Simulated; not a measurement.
# Al3Pd2: what a guessed cell relaxes into, part 3 of 4

Aim: relax a trial structure of Al3Pd2 and see where it ends.

DFT PBE, scalar-relativistic, plane waves, PAW.

### 4 Spin check on a coarse mesh

input.yaml reads:

```yaml
crystal:
  lattice:
    - [0.0, 3.9699211133, 4.5709378185]
    - [2.6225324843, 0.0, 4.5709378185]
    - [2.6225324843, 3.9699211133, 0.0]
  atoms:
    - { symbol: Al, position: [0.3404057606, 0.6595942394, 0.3404057606] }
    - { symbol: Al, position: [0.6595942394, 0.3404057606, 0.6595942394] }
    - { symbol: Al, position: [0.0, 0.0, 0.0] }
    - { symbol: Pd, position: [0.5, 0.0, 0.0], spin: 1.0 }
    - { symbol: Pd, position: [0.0, 0.5, 0.5], spin: 1.0 }
basis:
  ecutwfc: 420
kpoints:
  mp_grid: { grid: [4, 4, 4] }
hamiltonian:
  xc: pbe
scf:
  occupations: { method: gaussian, width: 0.1 }
  lower_state_search: "off"
output:
  forces: true
  stress: true
  eigenvalues: true
  populations: true
magnetization:
  spin_polarized: true
```

Run with:

```sh
dft run input.yaml --threads 1 --pin off --max-ram 2560MiB --backend cpu --events-out ev --progress --plain --runs-dir out
```

Log (excerpt; [...] marks lines left out):

```text
[...]
SCF converged after 14 iterations
Magnetization: -0.0000 μB (22.5000 up, 22.5000 down)
Absolute magnetization: 0.0000 μB (∫|ρ↑−ρ↓|, with the PAW one-centre terms)
Spin contamination: 0.0000 ħ² per cell (⟨S²⟩ above its minimum at these occupations)
[...]
       -0.000000      -0.034495      -0.000000
       -0.000000      -0.000000      -0.035749
  P = ⅓ Tr σ = -0.0246 GPa (-0.246 kbar)
--- Band table (eV; the first three rows and the last of 36) ---
[...]
--- Löwdin populations: 5 sites ---
  site symbol       q [e]    m [muB]
     0     Al      3.3476    -0.0000
     1     Al      3.3476    -0.0000
     2     Al      3.0990    -0.0000
     3     Pd     17.4263    -0.0000
     4     Pd     17.4263    -0.0000
  spilling = 0.007848 (of n_electrons = 45.000000)
```

It took 11 s on 1 thread of Arm Neoverse V1, shared host; peak memory 0.39 GiB.

By site:

| atom | Löwdin electrons |
| --- | --- |
| Al1 | 3.35 |
| Al2 | 3.35 |
| Al3 | 3.10 |
| Pd4 | 17.43 |
| Pd5 | 17.43 |

The Löwdin counts miss 0.35 of the 45 electrons, which the atomic orbitals do not span, so they are no charges.

The same cell is solved with trial moments on Pd. The largest site moment that stays is 0.00 μB and the cell's total 0.00 μB. The workflow keeps spin only above 0.25 μB on a site, so the next run goes without spin.

### 5 Relaxation on the finer mesh

The end of the coarse run is made exact in the group found at a tolerance of 0.06 Å and reduced to its primitive cell.

input.yaml reads:

```yaml
crystal:
  lattice:
    - [0.0, 3.9699211133, 4.5709378185]
    - [2.6225324843, 0.0, 4.5709378185]
    - [2.6225324843, 3.9699211133, 0.0]
  atoms:
    - { symbol: Al, position: [0.3404057606, 0.6595942394, 0.3404057606] }
    - { symbol: Al, position: [0.6595942394, 0.3404057606, 0.6595942394] }
    - { symbol: Al, position: [0.0, 0.0, 0.0] }
    - { symbol: Pd, position: [0.5, 0.0, 0.0] }
    - { symbol: Pd, position: [0.0, 0.5, 0.5] }
basis:
  ecutwfc: 420
kpoints:
  mp_grid: { grid: [10, 10, 10] }
hamiltonian:
  xc: pbe
scf:
  occupations: { method: gaussian, width: 0.1 }
output:
  forces: true
  stress: true
  eigenvalues: true
relax:
  adjacent_minimum: "off"
  f_tol: 0.01
  max_steps: 80
  cell: { stress_tol: 0.05 }
```

Run with:

```sh
dft run input.yaml --threads 1 --pin off --max-ram 2560MiB --backend cpu --events-out ev --progress --plain --runs-dir out
```

Log:

```text
Warning: RAYON_NUM_THREADS=1 ignored (pool sized by the plan → 1); use --threads N
Engine: dft, aarch64-unknown-linux-gnu
Pseudopotentials: kind: paw
Pseudopotential: Al, paw, valence charge 3, recommended cutoff 420 eV (normal), Al.paw
Pseudopotential: Pd, paw, valence charge 18, recommended cutoff 420 eV (normal), Pd.paw
Functional definition: PBE
  parameter kappa = 0.804
  parameter beta = 0.06672455060314922
  exchange = pbe_x(kappa = kappa, mu = beta*pi^2/3)
  correlation = pbe_c(beta = beta)
Crystal: 5 atoms, lattice volume = 95.178 Å³
Basis set: ecut = 420 eV, 1859 PW (Γ), exchange–correlation on 90×72×64 points (8 copies of the dense FFT grid, shifted against one another)
Bands: 28, of which v1, the nominal top of the filled ones, is band 23 counted from 1 (22 counted from 0)
Symmetry: 8 space group operations
Space group: Fmmm (ITA 69), of the structure as read, at distance tolerance 4.6e-5 Å
k-points: 171 of 1000
Non-local potential: Al, projectors of the file, l = 0: 2, l = 1: 2, l = 2: 1
Non-local potential: Pd, projectors of the file, l = 0: 2, l = 1: 2, l = 2: 2, l = 3: 1
PAW form: soft (Blöchl's): semilocal exchange-correlation on the pseudo side does not see the compensation charge
PAW one-centre angular grid: Al, 110 points (default); XC on 64 Gauss nodes
PAW one-centre angular grid: Pd, 590 points (default); XC on 64 Gauss nodes
Initial density: superposition of atomic densities (neutral atoms: chi_scale 0, normalization atom), corrected by the library's trained network
Initial wavefunctions: pseudopotential atomic-orbital guess
Functional: x = pbe(κ = 0.804, μ = 0.2195149727645171), c = pbe(β = 0.06672455060314922)
SCF iter   1: F=—  HF=-15557.933539 eV  |F-HF|=—  |Δ(HF+E_count)|=         —  Δρ=3.18e-3  dr2=4.53e-3  ethr=1.77e-3  ⟨swp⟩=6.0  Hψ=21610  notcnv=0
preconditioner: auto → Kerker (q_TF=auto, 2.408 Å⁻¹)  [metal: Δε(μ)=0.004 eV  Ē_g=5.800 eV  σ=0.100 eV  W_gap=0.02  n_scr=18 (ndim 8)  ℏωp=20.5 eV  f_vac=0.000  D(μ)=2.28/eV (n_scr^D=12)]
SCF iter   2: F=—  HF=-15557.933288 eV  |F-HF|=—  |Δ(HF+E_count)|=   2.51e-4  Δρ=1.53e-3  dr2=1.22e-3  ethr=1.01e-5  ⟨swp⟩=2.0  Hψ=8043  notcnv=0
SCF iter   3: F=—  HF=-15557.933131 eV  |F-HF|=—  |Δ(HF+E_count)|=   1.57e-4  Δρ=2.82e-4  dr2=1.01e-4  ethr=2.70e-6  ⟨swp⟩=2.7  Hψ=8441  notcnv=0
SCF iter   4: F=—  HF=-15557.933114 eV  |F-HF|=—  |Δ(HF+E_count)|=   1.62e-5  Δρ=9.44e-5  dr2=1.45e-5  ethr=2.25e-7  ⟨swp⟩=2.4  Hψ=7101  notcnv=0
SCF iter   5: F=—  HF=-15557.933119 eV  |F-HF|=—  |Δ(HF+E_count)|=   4.20e-6  Δρ=2.46e-5  dr2=9.69e-7  ethr=3.21e-8  ⟨swp⟩=2.1  Hψ=6791  notcnv=0
SCF iter   6: F=—  HF=-15557.933119 eV  |F-HF|=—  |Δ(HF+E_count)|=   1.14e-7  Δρ=8.56e-6  dr2=1.55e-7  ethr=2.15e-9  ⟨swp⟩=2.4  Hψ=6736  notcnv=0
SCF iter   7: F=-15557.933119 eV  HF=-15557.933119 eV  |F-HF|=3.25e-9  |Δ(HF+E_count)|=   7.90e-9  Δρ=2.23e-6  dr2=9.53e-9  ethr=2.22e-10  ⟨swp⟩=7.0  Hψ=18543  notcnv=0
SCF 1 converged in 7 iterations: F = -15557.933119 eV  dr2 = 9.53e-9
relax step   1: F+E_penalty+E_count = -15557.93311875 eV  Δ(F+E_penalty+E_count) = +0.000e0 eV  max|allowed force component| = 5.221e-2 eV/Å  Δτ_max = 0.0000 Å  P = -0.217 GPa  Ω = 95.178 Å³  (7 SCF iters, dr2 threshold 1.00e-7 eV, accepted)
Crystal: 5 atoms, lattice volume = 94.934 Å³
Basis set: ecut = 420 eV, 1855 PW (Γ), exchange–correlation on 90×72×64 points (8 copies of the dense FFT grid, shifted against one another)
Initial density: handed on by an earlier stage of this run
Initial wavefunctions: those handed on with the density
iter 1 solved again at ethr=1.73e-6 eV; its pass at ethr=3.10e-3 eV (dr2=7.76e-4 eV) is discarded
SCF iter   1: F=—  HF=-15557.934823 eV  |F-HF|=—  |Δ(HF+E_count)|=         —  Δρ=6.73e-4  dr2=7.23e-4  ethr=1.73e-6  ⟨swp⟩=2.1  Hψ=23643  notcnv=0
preconditioner: auto → Kerker (q_TF=auto, 2.409 Å⁻¹)  [metal: Δε(μ)=0.004 eV  Ē_g=5.789 eV  σ=0.100 eV  W_gap=0.02  n_scr=18 (ndim 8)  ℏωp=20.5 eV  f_vac=0.000  D(μ)=2.35/eV (n_scr^D=16)]
SCF iter   2: F=—  HF=-15557.934721 eV  |F-HF|=—  |Δ(HF+E_count)|=   1.02e-4  Δρ=3.49e-4  dr2=1.96e-4  ethr=1.61e-6  ⟨swp⟩=1.0  Hψ=4788  notcnv=0
SCF iter   3: F=—  HF=-15557.934678 eV  |F-HF|=—  |Δ(HF+E_count)|=   4.23e-5  Δρ=1.25e-4  dr2=2.57e-5  ethr=4.36e-7  ⟨swp⟩=1.7  Hψ=6323  notcnv=0
iter 4 did not close the SCF: its close was put off for the readings that it lacked (scf_convergence_deferred on its scf_iter line)
SCF iter   4: F=-15557.934673 eV  HF=-15557.934673 eV  |F-HF|=1.10e-7  |Δ(HF+E_count)|=   4.96e-6  Δρ=2.03e-5  dr2=3.74e-7  ethr=5.71e-8  ⟨swp⟩=2.3  Hψ=6850  notcnv=0
iter 5 did not close the SCF: its close was put off for the readings that it lacked (scf_convergence_deferred on its scf_iter line)
SCF iter   5: F=-15557.934673 eV  HF=-15557.934673 eV  |F-HF|=1.94e-9  |Δ(HF+E_count)|=   3.55e-8  Δρ=4.29e-6  dr2=1.87e-8  ethr=8.31e-10  ⟨swp⟩=2.0  Hψ=7391  notcnv=0
SCF iter   6: F=-15557.934673 eV  HF=-15557.934673 eV  |F-HF|=4.53e-10  |Δ(HF+E_count)|=  6.91e-10  Δρ=9.27e-7  dr2=1.36e-9  ethr=4.16e-11  ⟨swp⟩=1.6  Hψ=13013  notcnv=0
SCF 2 converged in 6 iterations: F = -15557.934673 eV  dr2 = 1.36e-9
relax step   2: F+E_penalty+E_count = -15557.93467341 eV  Δ(F+E_penalty+E_count) = -1.555e-3 eV  max|allowed force component| = 1.155e-2 eV/Å  Δτ_max = 0.0043 Å  P = -0.065 GPa  Ω = 94.934 Å³  energy of the carried Pulay correction = +8.096e-5 eV  (6 SCF iters, dr2 threshold 5.00e-7 eV, accepted)
Crystal: 5 atoms, lattice volume = 94.740 Å³
Basis set: ecut = 420 eV, 1847 PW (Γ), exchange–correlation on 90×72×64 points (8 copies of the dense FFT grid, shifted against one another)
iter 1 solved again at ethr=1.83e-6 eV; its pass at ethr=3.10e-3 eV (dr2=8.23e-4 eV) is discarded
SCF iter   1: F=—  HF=-15557.935271 eV  |F-HF|=—  |Δ(HF+E_count)|=         —  Δρ=6.78e-4  dr2=6.84e-4  ethr=1.83e-6  ⟨swp⟩=2.3  Hψ=23535  notcnv=0
preconditioner: auto → Kerker (q_TF=auto, 2.410 Å⁻¹)  [metal: Δε(μ)=0.016 eV  Ē_g=5.797 eV  σ=0.100 eV  W_gap=0.09  n_scr=18 (ndim 8)  ℏωp=20.5 eV  f_vac=0.000  D(μ)=2.39/eV (n_scr^D=16)]
SCF iter   2: F=—  HF=-15557.935176 eV  |F-HF|=—  |Δ(HF+E_count)|=   9.49e-5  Δρ=3.68e-4  dr2=1.99e-4  ethr=1.52e-6  ⟨swp⟩=1.0  Hψ=4788  notcnv=0
SCF iter   3: F=—  HF=-15557.935133 eV  |F-HF|=—  |Δ(HF+E_count)|=   4.33e-5  Δρ=1.24e-4  dr2=2.44e-5  ethr=4.42e-7  ⟨swp⟩=1.6  Hψ=6113  notcnv=0
SCF iter   4: F=—  HF=-15557.935128 eV  |F-HF|=—  |Δ(HF+E_count)|=   4.45e-6  Δρ=2.32e-5  dr2=5.77e-7  ethr=5.41e-8  ⟨swp⟩=2.4  Hψ=6801  notcnv=0
iter 5 did not close the SCF: its close was put off for the readings that it lacked (scf_convergence_deferred on its scf_iter line)
SCF iter   5: F=-15557.935128 eV  HF=-15557.935128 eV  |F-HF|=6.86e-9  |Δ(HF+E_count)|=   3.86e-8  Δρ=5.49e-6  dr2=4.19e-8  ethr=1.28e-9  ⟨swp⟩=2.2  Hψ=7339  notcnv=0
SCF iter   6: F=-15557.935128 eV  HF=-15557.935128 eV  |F-HF|=7.99e-10  |Δ(HF+E_count)|=  5.24e-10  Δρ=1.41e-6  dr2=3.91e-9  ethr=9.31e-11  ⟨swp⟩=2.0  Hψ=14037  notcnv=0
SCF 3 converged in 6 iterations: F = -15557.935128 eV  dr2 = 3.91e-9
relax step   3: F+E_penalty+E_count = -15557.93512838 eV  Δ(F+E_penalty+E_count) = -4.550e-4 eV  max|allowed force component| = 1.909e-2 eV/Å  Δτ_max = 0.0013 Å  P = +0.018 GPa  Ω = 94.740 Å³  energy of the carried Pulay correction = +1.456e-4 eV  (6 SCF iters, dr2 threshold 2.01e-7 eV, accepted)
Crystal: 5 atoms, lattice volume = 94.780 Å³
iter 1 solved again at ethr=1.28e-7 eV; its pass at ethr=3.10e-3 eV (dr2=5.77e-5 eV) is discarded
SCF iter   1: F=—  HF=-15557.935152 eV  |F-HF|=—  |Δ(HF+E_count)|=         —  Δρ=1.79e-4  dr2=6.37e-5  ethr=1.28e-7  ⟨swp⟩=2.0  Hψ=23215  notcnv=0
preconditioner: auto → Kerker (q_TF=auto, 2.410 Å⁻¹)  [metal: Δε(μ)=0.017 eV  Ē_g=5.802 eV  σ=0.100 eV  W_gap=0.10  n_scr=18 (ndim 8)  ℏωp=20.5 eV  f_vac=0.000  D(μ)=2.39/eV (n_scr^D=16)]
SCF iter   2: F=—  HF=-15557.935152 eV  |F-HF|=—  |Δ(HF+E_count)|=   1.04e-7  Δρ=9.65e-5  dr2=2.02e-5  ethr=1.28e-7  ⟨swp⟩=1.0  Hψ=4788  notcnv=0
SCF iter   3: F=—  HF=-15557.935141 eV  |F-HF|=—  |Δ(HF+E_count)|=   1.09e-5  Δρ=3.10e-5  dr2=1.81e-6  ethr=4.50e-8  ⟨swp⟩=2.1  Hψ=6168  notcnv=0
SCF iter   4: F=—  HF=-15557.935141 eV  |F-HF|=—  |Δ(HF+E_count)|=   4.06e-7  Δρ=7.33e-6  dr2=6.76e-8  ethr=4.02e-9  ⟨swp⟩=2.2  Hψ=6801  notcnv=0
iter 5 did not close the SCF: its close was put off for the readings that it lacked (scf_convergence_deferred on its scf_iter line)
SCF iter   5: F=-15557.935141 eV  HF=-15557.935141 eV  |F-HF|=3.62e-10  |Δ(HF+E_count)|=   7.64e-9  Δρ=2.06e-6  dr2=5.66e-9  ethr=1.50e-10  ⟨swp⟩=2.2  Hψ=7231  notcnv=0
SCF iter   6: F=-15557.935141 eV  HF=-15557.935141 eV  |F-HF|=1.31e-10  |Δ(HF+E_count)|=  4.46e-10  Δρ=4.81e-7  dr2=5.24e-10  ethr=1.26e-11  ⟨swp⟩=1.7  Hψ=13548  notcnv=0
SCF 4 converged in 6 iterations: F = -15557.935141 eV  dr2 = 5.24e-10
relax step   4: F+E_penalty+E_count = -15557.93514104 eV  Δ(F+E_penalty+E_count) = -1.267e-5 eV  max|allowed force component| = 1.746e-2 eV/Å  Δτ_max = 0.0025 Å  P = +0.000 GPa  Ω = 94.780 Å³  energy of the carried Pulay correction = +1.322e-4 eV  (6 SCF iters, dr2 threshold 2.28e-8 eV, accepted)
Crystal: 5 atoms, lattice volume = 94.775 Å³
iter 1 solved again at ethr=1.59e-8 eV; its pass at ethr=3.10e-3 eV (dr2=7.16e-6 eV) is discarded
SCF iter   1: F=—  HF=-15557.935162 eV  |F-HF|=—  |Δ(HF+E_count)|=         —  Δρ=6.19e-5  dr2=7.79e-6  ethr=1.59e-8  ⟨swp⟩=2.3  Hψ=21796  notcnv=0
preconditioner: auto → Kerker (q_TF=auto, 2.410 Å⁻¹)  [metal: Δε(μ)=0.017 eV  Ē_g=5.801 eV  σ=0.100 eV  W_gap=0.09  n_scr=18 (ndim 8)  ℏωp=20.5 eV  f_vac=0.000  D(μ)=2.38/eV (n_scr^D=16)]
SCF iter   2: F=—  HF=-15557.935165 eV  |F-HF|=—  |Δ(HF+E_count)|=   2.75e-6  Δρ=3.80e-5  dr2=3.10e-6  ethr=1.59e-8  ⟨swp⟩=1.0  Hψ=4788  notcnv=0
SCF iter   3: F=—  HF=-15557.935164 eV  |F-HF|=—  |Δ(HF+E_count)|=   9.47e-7  Δρ=6.11e-6  dr2=6.57e-8  ethr=6.89e-9  ⟨swp⟩=2.0  Hψ=6876  notcnv=0
iter 4 did not close the SCF: its close was put off for the readings that it lacked (scf_convergence_deferred on its scf_iter line)
SCF iter   4: F=-15557.935164 eV  HF=-15557.935164 eV  |F-HF|=1.68e-9  |Δ(HF+E_count)|=   1.68e-8  Δρ=2.38e-6  dr2=5.57e-9  ethr=1.46e-10  ⟨swp⟩=2.1  Hψ=7060  notcnv=0
iter 5 did not close the SCF: its close was put off for the readings that it lacked (scf_convergence_deferred on its scf_iter line)
SCF iter   5: F=-15557.935164 eV  HF=-15557.935164 eV  |F-HF|=0.00e0  |Δ(HF+E_count)|=  5.02e-10  Δρ=6.19e-7  dr2=4.89e-10  ethr=1.24e-11  ⟨swp⟩=2.4  Hψ=7616  notcnv=0
SCF iter   6: F=-15557.935164 eV  HF=-15557.935164 eV  |F-HF|=7.28e-12  |Δ(HF+E_count)|=  5.09e-11  Δρ=1.39e-7  dr2=4.33e-11  ethr=1.09e-12  ⟨swp⟩=1.8  Hψ=10920  notcnv=0
SCF 5 converged in 6 iterations: F = -15557.935164 eV  dr2 = 4.33e-11
relax step   5: F+E_penalty+E_count = -15557.93516398 eV  Δ(F+E_penalty+E_count) = -2.294e-5 eV  max|allowed force component| = 1.817e-4 eV/Å  Δτ_max = 0.0013 Å  P = -0.000 GPa  Ω = 94.775 Å³  energy of the carried Pulay correction = +1.337e-4 eV  (6 SCF iters, dr2 threshold 1.90e-8 eV, accepted)
Initial wavefunctions: pseudopotential atomic-orbital guess (no wavefunctions were taken with the density)
iter 1 solved again at ethr=3.90e-8 eV; its pass at ethr=3.10e-3 eV (dr2=1.76e-5 eV) is discarded
SCF iter   1: F=—  HF=-15557.935042 eV  |F-HF|=—  |Δ(HF+E_count)|=         —  Δρ=3.16e-5  dr2=3.95e-8  ethr=3.90e-8  ⟨swp⟩=3.3  Hψ=34312  notcnv=0
SCF iter   2: F=—  HF=-15557.935050 eV  |F-HF|=—  |Δ(HF+E_count)|=   7.86e-6  Δρ=1.60e-5  dr2=9.62e-9  ethr=8.78e-11  ⟨swp⟩=2.0  Hψ=8121  notcnv=0
SCF iter   3: F=—  HF=-15557.935051 eV  |F-HF|=—  |Δ(HF+E_count)|=   1.46e-6  Δρ=1.39e-6  dr2=1.43e-10  ethr=2.14e-11  ⟨swp⟩=2.4  Hψ=7594  notcnv=0
iter 4 did not close the SCF: its close was put off for the readings that it lacked (scf_convergence_deferred on its scf_iter line)
SCF iter   4: F=-15557.935051 eV  HF=-15557.935051 eV  |F-HF|=3.82e-11  |Δ(HF+E_count)|=   9.42e-9  Δρ=1.78e-7  dr2=1.10e-11  ethr=1.00e-12  ⟨swp⟩=2.0  Hψ=8240  notcnv=0
iter 5 did not close the SCF: its close was put off for the readings that it lacked (scf_convergence_deferred on its scf_iter line)
SCF iter   5: F=-15557.935051 eV  HF=-15557.935051 eV  |F-HF|=3.64e-12  |Δ(HF+E_count)|=  4.37e-11  Δρ=2.16e-8  dr2=4.13e-13  ethr=1.00e-12  ⟨swp⟩=1.0  Hψ=4788  notcnv=0
iter 6 did not close the SCF: its close was put off for the readings that it lacked (scf_convergence_deferred on its scf_iter line)
SCF iter   6: F=-15557.935051 eV  HF=-15557.935051 eV  |F-HF|=0.00e0  |Δ(HF+E_count)|=  7.28e-12  Δρ=5.39e-9  dr2=3.51e-14  ethr=1.00e-12  ⟨swp⟩=1.0  Hψ=4788  notcnv=0
iter 7 did not close the SCF: its close was put off for the readings that it lacked (scf_convergence_deferred on its scf_iter line)
SCF iter   7: F=-15557.935051 eV  HF=-15557.935051 eV  |F-HF|=0.00e0  |Δ(HF+E_count)|=  3.64e-12  Δρ=1.43e-9  dr2=3.06e-15  ethr=1.00e-12  ⟨swp⟩=1.0  Hψ=4788  notcnv=0
SCF iter   8: F=-15557.935051 eV  HF=-15557.935051 eV  |F-HF|=3.64e-12  |Δ(HF+E_count)|=  3.64e-12  Δρ=4.07e-10  dr2=4.85e-16  ethr=1.00e-12  ⟨swp⟩=1.0  Hψ=10260  notcnv=0
SCF 6 converged in 8 iterations: F = -15557.935051 eV  dr2 = 4.85e-16
relax step   6: F+E_penalty+E_count = -15557.93505131 eV  Δ(F+E_penalty+E_count) = +1.127e-4 eV  max|allowed force component| = 1.652e-4 eV/Å  Δτ_max = 0.0000 Å  P = -0.001 GPa  Ω = 94.775 Å³  stress off target by 6.69e-3 GPa  SCF on the basis re-selected at this cell (its energy is not comparable with the rows above)  (8 SCF iters)
basis re-selected at this cell: Δ(F+E_penalty+E_count) = +1.127e-4 eV, ΔP = -0.001 GPa vs the last step (what re-selecting the basis moved, of the pressure what is left beyond the Pulay correction that the steps carried, after the strain that the cell walked since its last selection, with what the two solves' SCF thresholds leave and, on support functions, any second-order correction that the steps lacked; it is no measure of the basis error at this ecutwfc). This SCF's stress stands 6.69e-3 GPa from its target on what of the cell is left free (relax.cell.stress_tol is 5.00e-2 GPa) and its largest allowed force component is 1.65e-4 eV/Å (relax.f_tol is 1.00e-2 eV/Å): within both
SCF converged after 8 iterations
Free energy (F): -15557.935051 eV
Harris-Foulkes:  -15557.935051 eV  (|F-HF|=3.64e-12)
Internal energy: -15557.923143 eV  (E = F + TS)
E sigma→0 (E₀):  -15557.929097 eV
Entropy (-TS):   -0.011909 eV (-2.382 meV/atom)
Fermi energy:    9.529836 eV
--- Per-component energies (eV) ---
  E_band       = -597.550316
  E_kinetic    = 1096.978788
  E_local      = -6493.139474  (includes V_loc(G=0)·N_el)
  E_nonlocal   = 466.140774
  E_hartree    = 2756.819258
  E_xc         = -454.821684
  E_vxc        = -507.608476  (∫ρ·V_xc dr)
  E_paw        = -8904.445816  (= ΣΔE_a)
  E_vpaw       = -673.560834  (= ΣTr[D̂ρ^β])
  E_aug_tail   = 0.000391  (compensation charges beyond the density's cutoff)
  E_ewald      = -4025.455379
  E_smearing   = -0.011909  (= −TS)
  E_closure    = 0.000000  (closes the sum)
  Σ components = -15557.935051   (vs F -15557.935051, Δ=0.00e0)
--- Forces (eV/Å), atoms counted from 1 ---
  atom   1  Al     0.00000000     0.00016522     0.00000000
  atom   2  Al     0.00000000    -0.00016522    -0.00000000
  atom   3  Al    -0.00000000     0.00000000     0.00000000
  atom   4  Pd     0.00000000     0.00000000    -0.00000000
  atom   5  Pd     0.00000000     0.00000000    -0.00000000
  max |Σ_I F_I| component: 1.73e-18 eV/Å
--- Stress (GPa, compression-positive) ---
       -0.003567       0.000000       0.000000
        0.000000      -0.005911      -0.000000
        0.000000      -0.000000       0.006694
  P = ⅓ Tr σ = -0.0009 GPa (-0.009 kbar)
--- Band table (eV; the first three rows and the last of 171) ---
  k-point 0: bands = ["-74.6106", "-74.5776", "-40.5930", "-40.5606", "-40.4790", "-40.1825", "-40.1519", "-40.1355", "0.3008", "5.0760", "5.2017", "6.0501", "6.0743", "6.1416", "6.1824", "6.8808", "8.0182", "8.1132", "8.1872", "8.5417", "8.6656", "8.7821", "9.3211", "10.1576", "10.7307", "10.7959", "12.2151", "12.4836"]
  k-point 1: bands = ["-74.6098", "-74.5785", "-40.5922", "-40.5613", "-40.4707", "-40.1818", "-40.1527", "-40.1441", "0.3919", "5.0384", "5.2724", "5.9400", "6.0588", "6.1307", "6.1817", "6.8007", "7.6874", "7.9934", "8.3462", "8.4890", "8.5590", "8.6695", "9.3947", "10.3614", "10.8940", "11.1369", "11.9145", "12.3673"]
  k-point 2: bands = ["-74.6075", "-74.5808", "-40.5899", "-40.5636", "-40.4466", "-40.1797", "-40.1688", "-40.1549", "0.6625", "4.7649", "5.4740", "5.7290", "5.9763", "6.0893", "6.3053", "6.6338", "7.2968", "7.7536", "8.2465", "8.2992", "8.3850", "8.7054", "9.4366", "10.4307", "10.8555", "11.5502", "12.5790", "12.5957"]
  k-point 170: bands = ["-74.6106", "-74.5777", "-40.5942", "-40.5595", "-40.4790", "-40.1825", "-40.1520", "-40.1355", "1.1848", "4.4288", "5.0970", "5.3085", "5.7433", "5.8565", "6.1341", "6.4010", "6.8766", "7.9509", "8.1569", "8.1733", "8.3943", "8.6671", "9.3371", "10.4621", "11.0653", "12.7323", "13.5038", "14.7358"]
--- Relaxed structure (5 steps of the walk, 5 accepted, 1 SCFs on fresh bases) ---
  F+E_penalty+E_count = -15557.93505131 eV   max|allowed force component| = 1.652e-4 eV/Å   (the final SCF, on the basis selected at the relaxed cell)
  cell:  # Å, volume = 94.7753 Å³
    - [-1.993427405742245e-33, 3.9374417248852422, 4.573624736167443]
    - [2.631422906577923, -1.9267704109461478e-18, 4.573624736167443]
    - [2.631422906577923, 3.9374417248852422, -1.67342607548465e-18]
  atoms:
    - { symbol: Al, position: [0.33954295555145525, 0.6604570444485445, 0.33954295555145547] }
    - { symbol: Al, position: [0.6604570444485443, 0.3395429555514554, 0.6604570444485445] }
    - { symbol: Al, position: [2.1848336861973863e-20, -2.1848336861973743e-20, 2.1848336861973743e-20] }
    - { symbol: Pd, position: [0.4999999999999999, 2.7755575615628914e-17, -2.7755575615628914e-17] }
    - { symbol: Pd, position: [-2.7755575615628914e-17, 0.5, 0.4999999999999999] }
```

Wall time 2.3 min (1 thread of Arm Neoverse V1, shared host); peak memory 0.6 GiB.

Step by step:

```csv
step,E - E(step 1) (eV/cell),largest force component (eV/Å),pressure (GPa),volume (Å³)
1,0.0000,0.0522,-0.22,95.18
2,-0.0016,0.0115,-0.06,94.93
3,-0.0020,0.0191,0.02,94.74
4,-0.0020,0.0175,0.00,94.78
5,-0.0020,0.0002,0.00,94.78
6,-0.0019,0.0002,0.00,94.78
```

Step 1 is the start. Step 6 repeats the geometry before it on a plane-wave basis chosen anew for that cell, so its energy need not be comparable with the rows above.

Lengths and angles in the start's conventional setting:

|  | before | after | change |
| --- | --- | --- | --- |
| a (Å) | 5.245 | 5.263 | +0.3 % |
| b (Å) | 7.940 | 7.875 | -0.8 % |
| c (Å) | 9.142 | 9.147 | +0.1 % |
| volume (Å³/atom) | 19.04 | 18.96 | -0.4 % |
| shortest distance (Å) | 2.396 | 2.393 | -0.1 % |
| space group (0.01 Å) | Fmmm | Fmmm | same |

The run keeps the 8 symmetry operations of the start, so it could not have lowered the symmetry.

### 6 A run with other settings

Changes to input.yaml since step 5:

```diff
@@ -17,8 +17,10 @@
   xc: pbe
+  hubbard: { sites: [{ species: Al, l: f, u_eff: 4.0 }] }
 scf:
   occupations: { method: gaussian, width: 0.1 }
+  max_iter: 100
 output:
   forces: true
+  eigenvalues: true
   stress: true
-  eigenvalues: true
 relax:
```

Run with:

```sh
dft run input.yaml --threads 1 --pin off --max-ram 2560MiB --backend cpu --events-out ev --progress --plain --runs-dir out
```

Log:

```text
Error: inconsistent input (hamiltonian.hubbard.sites[].l, hamiltonian.hubbard.sites[].shell): the file of Al doesn't list 4f, and it can't be added: PBE doesn't bind the shell 4f of the free atom, whose level lies at +1.02 eV. Type an atom or ion with it (hamiltonian.pseudopotentials.projection_atoms), take another file or name another shell
```

It took 0.12 s on 1 thread of Arm Neoverse V1, shared host; peak memory 0.074 GiB.

(Continued in part 4 of 4.)
